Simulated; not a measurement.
# YSb: the cost of one run

Program: an electronic-structure code. Level of theory: reference: DFT, HSE06, plane waves, PAW. These are calculated values, not measurements.

The COD entry's cell or inner coordinates are ideal or old and differ from later refinements, so a difference from it is no clean test against experiment.

6 further runs of the same task are left out: 6 that didn't finish.

**1. The structure to begin with**

The structure is cubic, space group Fm-3m (No. 225). Conventional cell: a = 6.213 Å, b = 6.213 Å, c = 6.213 Å, α = 90.00°, β = 90.00°, γ = 90.00°. Around Y (site symmetry m-3m) lie 6 Sb at 3.11 Å. Sb (site symmetry m-3m) is surrounded by 6 Y at 3.11 Å.

As a file:

```cif
data_structure
_symmetry_space_group_name_H-M 'Fm-3m'
_symmetry_Int_Tables_number 225
_cell_length_a 6.2127
_cell_length_b 6.2127
_cell_length_c 6.2127
_cell_angle_alpha 90.000
_cell_angle_beta 90.000
_cell_angle_gamma 90.000
_cell_volume 239.80
loop_
_atom_site_label
_atom_site_type_symbol
_atom_site_symmetry_multiplicity
_atom_site_Wyckoff_symbol
_atom_site_fract_x
_atom_site_fract_y
_atom_site_fract_z
_atom_site_occupancy
Y1 Y 4 b 0.50000 0.00000 0.00000 1
Sb1 Sb 4 a 0.00000 0.00000 0.00000 1
```

**2. Reference**

Input file input.yaml:

```yaml
crystal:
  lattice:
    - [0.0, 3.1063554918, 3.1063554918]
    - [3.1063554918, 0.0, 3.1063554918]
    - [3.1063554918, 3.1063554918, 0.0]
  atoms:
    - { symbol: "Y", position: [0.5, 0.5, 0.5] }
    - { symbol: Sb, position: [0.0, 0.0, 0.0] }
kpoints:
  mp_grid: { grid: [4, 4, 4] }
hamiltonian:
  xc: hse06
scf:
  occupations: { method: fermi_dirac, width: 0.02 }
  n_extra_bands: 4
output:
  forces: true
  stress: true
  eigenvalues: true
```

On the command line:

```
$ dft run input.yaml --threads 4 --pin off --max-ram 3686MiB --backend cpu --events-out ev --progress --plain --runs-dir out
```

**Question.** How long does this run take on 4 threads of Arm Neoverse V1, shared host, and how much memory does it need?

About 6.6 s, with a peak of 0.82 GiB.
